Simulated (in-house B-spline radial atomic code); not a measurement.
# Er⁴⁺: excited configurations

Wanted: excitation energies of Er⁴⁺ as differences of total energies (ΔSCF).

The numbers are computed with in-house B-spline radial atomic code version 1 (scalar-relativistic (spin-free one-electron X2C) AM05, spin-polarised, spherical fractional occupations, Fermi nucleus, basis-set limit), except any that are marked as measured or tabulated.

## Step 1: What is computed

- element: erbium (Z = 68)
- charge: +4
- electrons: 64
- configuration: [Xe] 4f10
- Hamiltonian: scalar-relativistic (X2C)
- nucleus: Fermi, rms radius 5.252 fm

The outer shells:

[Xe] 4f10
```
[Xe] core
4f [↑↓][↑↓][↑↓][↑ ][↑ ][↑ ][↑ ]
```

Where spins are not typed, each open shell is filled with up spins first.

Settings, as recorded:

```ini
Z = 68
electrons = 64.0
configuration = [Xe] 4f10
hamiltonian = x2c
method = am05
spin_polarised = True
nucleus = fermi
rms_radius = 5.2516
mass_number = 166
atomic_mass = 165.930301067
speed_of_light = 137.035999084
```

From the earlier run of the reference: total energy -13074.357448 hartree. Levels, eight at most:

| orbital | occupation | energy (eV) | <r> (bohr) |
| --- | --- | --- | --- |
| 4d up | 5 | -221.47 | 0.5797 |
| 4d down | 5 | -217.77 | 0.5805 |
| 5s up | 1 | -99.967 | 1.199 |
| 5s down | 1 | -98.256 | 1.209 |
| 5p up | 3 | -72.153 | 1.373 |
| 5p down | 3 | -70.904 | 1.387 |
| 4f up | 7 | -57.807 | 0.7219 |
| 4f down | 3 | -54.404 | 0.7350 |

## Step 2: Configuration 1s2 2s2 2p6 3s2 3p6 3d10 4s2 4p6 4d10 4f5,4 5s2 5p6 6f1,0

In configurations, two counts after a shell (as in p1,2) give the electrons with spin up and with spin down.

The settings differ from step 1 so:

```diff
@@ -2,3 +2,3 @@
 electrons = 64.0
-configuration = [Xe] 4f10
+configuration = 1s2 2s2 2p6 3s2 3p6 3d10 4s2 4p6 4d10 4f5,4 5s2 5p6 6f1,0
 hamiltonian = x2c
```

Main fields of the result record, rounded:

```text
{
  "status": "converged",
  "iterations": 11,
  "energy [hartree]": {"total": -13072.2971992, "kinetic": 14432.832881, "nuclear": -32199.8571455, "coulomb": 4965.24888655, "xc": -270.521821287},
  "orbitals [hartree, bohr; first row names the columns]": [
    ["name", "occ", "eps", "<r>"],
    ["1s up", 1.0, -2102.9538, 0.019634],
    ["1s down", 1.0, -2102.9538, 0.019634],
    ["2s up", 1.0, -355.61178, 0.085808],
    ["2s down", 1.0, -355.61098, 0.085808],
    ["2p up", 3.0, -315.70953, 0.07627],
    ["2p down", 3.0, -315.70896, 0.07627],
    ["3s up", 1.0, -81.894878, 0.22518],
    ["3s down", 1.0, -81.875473, 0.22515],
    ["3p up", 3.0, -69.695468, 0.22411],
    ["3p down", 3.0, -69.676191, 0.22407],
    ["3d up", 5.0, -54.027658, 0.20392],
    ["3d down", 5.0, -54.012717, 0.20387],
    ["4s up", 1.0, -18.345384, 0.50657],
    ["4s down", 1.0, -18.307898, 0.50662],
    ["4p up", 3.0, -14.293356, 0.53558],
    ["4p down", 3.0, -14.256654, 0.53566],
    ["4d up", 5.0, -8.7716051, 0.57666],
    ["4d down", 5.0, -8.7357818, 0.57691],
    ["4f up", 5.0, -2.719426, 0.69546],
    ["4f down", 4.0, -2.6856704, 0.69768],
    ["5s up", 1.0, -4.1272912, 1.1773],
    ["5s down", 1.0, -4.109955, 1.1788],
    ["5p up", 3.0, -3.0663057, 1.3341],
    ["5p down", 3.0, -3.051636, 1.3356],
    ["6f up", 1.0, -0.48594769, 5.8259]
  ],
  "sum_r [bohr^k]": {"-1": 487.5505, "1": 36.95618, "2": 66.53412},
  "energy_minus_base [hartree]": 2.06024904
}
```

It took 0.25 s on 1 thread, shared host.

energy_minus_base is the energy less that of the reference run.

## Step 3: Configuration 1s2 2s2 2p6 3s2 3p6 3d10 4s2 4p6 4d10 4f7,3 5s2 5p3,2 5d0,1

The settings differ from step 2 so:

```diff
@@ -2,3 +2,3 @@
 electrons = 64.0
-configuration = 1s2 2s2 2p6 3s2 3p6 3d10 4s2 4p6 4d10 4f5,4 5s2 5p6 6f1,0
+configuration = 1s2 2s2 2p6 3s2 3p6 3d10 4s2 4p6 4d10 4f7,3 5s2 5p3,2 5d0,1
 hamiltonian = x2c
```

Results of the run:

```text
{
  "status": "converged",
  "iterations": 10,
  "energy [hartree]": {"total": -13073.1334037, "kinetic": 14432.9952742, "nuclear": -32235.7155324, "coulomb": 5000.97337869, "xc": -271.386524258},
  "orbitals [hartree, bohr; first row names the columns]": [
    ["name", "occ", "eps", "<r>"],
    ["1s up", 1.0, -2102.4166, 0.019634],
    ["1s down", 1.0, -2102.4131, 0.019634],
    ["2s up", 1.0, -355.02487, 0.085804],
    ["2s down", 1.0, -355.0218, 0.085803],
    ["2p up", 3.0, -315.12904, 0.076266],
    ["2p down", 3.0, -315.12541, 0.076265],
    ["3s up", 1.0, -81.288366, 0.22521],
    ["3s down", 1.0, -81.214848, 0.22509],
    ["3p up", 3.0, -69.090075, 0.22414],
    ["3p down", 3.0, -69.01676, 0.224],
    ["3d up", 5.0, -53.419104, 0.20395],
    ["3d down", 5.0, -53.362486, 0.20378],
    ["4s up", 1.0, -17.801645, 0.50748],
    ["4s down", 1.0, -17.657464, 0.50758],
    ["4p up", 3.0, -13.758895, 0.53698],
    ["4p down", 3.0, -13.616775, 0.53715],
    ["4d up", 5.0, -8.2508623, 0.57968],
    ["4d down", 5.0, -8.1104712, 0.58024],
    ["4f up", 7.0, -2.2322925, 0.71751],
    ["4f down", 3.0, -2.09956, 0.72975],
    ["5s up", 1.0, -3.7650849, 1.1922],
    ["5s down", 1.0, -3.6872659, 1.205],
    ["5p up", 3.0, -2.7298942, 1.3598],
    ["5p down", 2.0, -2.6752573, 1.3809],
    ["5d down", 1.0, -1.4451919, 1.8557]
  ],
  "sum_r [bohr^k]": {"-1": 488.0772, "1": 32.84494, "2": 31.71216},
  "energy_minus_base [hartree]": 1.22404458
}
```

Wall time 0.21 s (1 thread, shared host).

## Step 4: Run with 1s2 2s2 2p6 3s2 3p6 3d10 4s2 4p6 4d10 4f6,4 5s2 5p6

The settings differ from step 3 so:

```diff
@@ -2,3 +2,3 @@
 electrons = 64.0
-configuration = 1s2 2s2 2p6 3s2 3p6 3d10 4s2 4p6 4d10 4f7,3 5s2 5p3,2 5d0,1
+configuration = 1s2 2s2 2p6 3s2 3p6 3d10 4s2 4p6 4d10 4f6,4 5s2 5p6
 hamiltonian = x2c
```

Results of the run:

```text
{
  "status": "converged",
  "iterations": 10,
  "energy [hartree]": {"total": -13074.2636849, "kinetic": 14434.3308264, "nuclear": -32244.6364563, "coulomb": 5007.49133076, "xc": -271.449385818},
  "orbitals [hartree, bohr; first row names the columns]": [
    ["name", "occ", "eps", "<r>"],
    ["1s up", 1.0, -2102.2871, 0.019634],
    ["1s down", 1.0, -2102.2871, 0.019634],
    ["2s up", 1.0, -354.9151, 0.085805],
    ["2s down", 1.0, -354.9136, 0.085804],
    ["2p up", 3.0, -315.01693, 0.076267],
    ["2p down", 3.0, -315.01585, 0.076266],
    ["3s up", 1.0, -81.168255, 0.22518],
    ["3s down", 1.0, -81.132333, 0.22513],
    ["3p up", 3.0, -68.96971, 0.22411],
    ["3p down", 3.0, -68.934013, 0.22404],
    ["3d up", 5.0, -53.303186, 0.20391],
    ["3d down", 5.0, -53.275517, 0.20383],
    ["4s up", 1.0, -17.662463, 0.50745],
    ["4s down", 1.0, -17.591767, 0.50752],
    ["4p up", 3.0, -13.619606, 0.53697],
    ["4p down", 3.0, -13.550186, 0.5371],
    ["4d up", 5.0, -8.1118988, 0.57981],
    ["4d down", 5.0, -8.0439295, 0.58023],
    ["4f up", 6.0, -2.098949, 0.7242],
    ["4f down", 4.0, -2.0364561, 0.73071],
    ["5s up", 1.0, -3.6601636, 1.2013],
    ["5s down", 1.0, -3.6288388, 1.206],
    ["5p up", 3.0, -2.6415645, 1.3759],
    ["5p down", 3.0, -2.6186888, 1.3827]
  ],
  "sum_r [bohr^k]": {"-1": 488.2081, "1": 32.4907, "2": 30.27342},
  "energy_minus_base [hartree]": 0.0937633629
}
```

Wall time 0.21 s (1 thread, shared host).

## Step 5: Configuration 1s2 2s2 2p6 3s2 3p6 3d10 4s2 4p6 4d10 4f5,5 5s2 5p6

The settings differ from step 4 so:

```diff
@@ -2,3 +2,3 @@
 electrons = 64.0
-configuration = 1s2 2s2 2p6 3s2 3p6 3d10 4s2 4p6 4d10 4f6,4 5s2 5p6
+configuration = 1s2 2s2 2p6 3s2 3p6 3d10 4s2 4p6 4d10 4f5,5 5s2 5p6
 hamiltonian = x2c
```

Results of the run:

```text
{
  "status": "converged",
  "iterations": 10,
  "energy [hartree]": {"total": -13074.2324412, "kinetic": 14434.300311, "nuclear": -32244.491533, "coulomb": 5007.37280904, "xc": -271.414028262},
  "orbitals [hartree, bohr; up spins, the down spins are equal]": [
    ["name", "occ", "eps", "<r>"],
    ["1s up", 1.0, -2102.2892, 0.019634],
    ["2s up", 1.0, -354.91672, 0.085805],
    ["2p up", 3.0, -315.01874, 0.076266],
    ["3s up", 1.0, -81.153015, 0.22516],
    ["3p up", 3.0, -68.954579, 0.22408],
    ["3d up", 5.0, -53.292017, 0.20387],
    ["4s up", 1.0, -17.629623, 0.50748],
    ["4p up", 3.0, -13.587315, 0.53702],
    ["4d up", 5.0, -8.0802201, 0.57999],
    ["4f up", 5.0, -2.0696426, 0.72714],
    ["5s up", 1.0, -3.6452363, 1.2035],
    ["5p up", 3.0, -2.6306177, 1.3791]
  ],
  "sum_r [bohr^k]": {"-1": 488.206, "1": 32.49218, "2": 30.27582},
  "energy_minus_base [hartree]": 0.125007106
}
```

It took 0.21 s on 1 thread, shared host.

## Step 6: Energies above the reference

| net move | configuration | 2|M_S|+1 | energy above the reference (eV) | largest <r> (bohr) |
| --- | --- | --- | --- | --- |
| same shells, spins typed | 1s2 2s2 2p6 3s2 3p6 3d10 4s2 4p6 4d10 4f6,4 5s2 5p6 | 3 | 2.551 | 1.38 |
| same shells, spins typed | 1s2 2s2 2p6 3s2 3p6 3d10 4s2 4p6 4d10 4f5,5 5s2 5p6 | 1 | 3.402 | 1.38 |
| 5p → 5d, spins typed | 1s2 2s2 2p6 3s2 3p6 3d10 4s2 4p6 4d10 4f7,3 5s2 5p3,2 5d0,1 | 5 | 33.308 | 1.86 |
| 4f → 6f, spins typed | 1s2 2s2 2p6 3s2 3p6 3d10 4s2 4p6 4d10 4f5,4 5s2 5p6 6f1,0 | 3 | 56.062 | 5.83 |

The energies run from 2.551 eV (same shells, spins typed) to 56.062 eV (4f → 6f, spins typed). The reference has 2|M_S|+1 = 5; 3 of the configurations differ from it in spin. These are spherical averages at the typed spins, not spectroscopic levels.
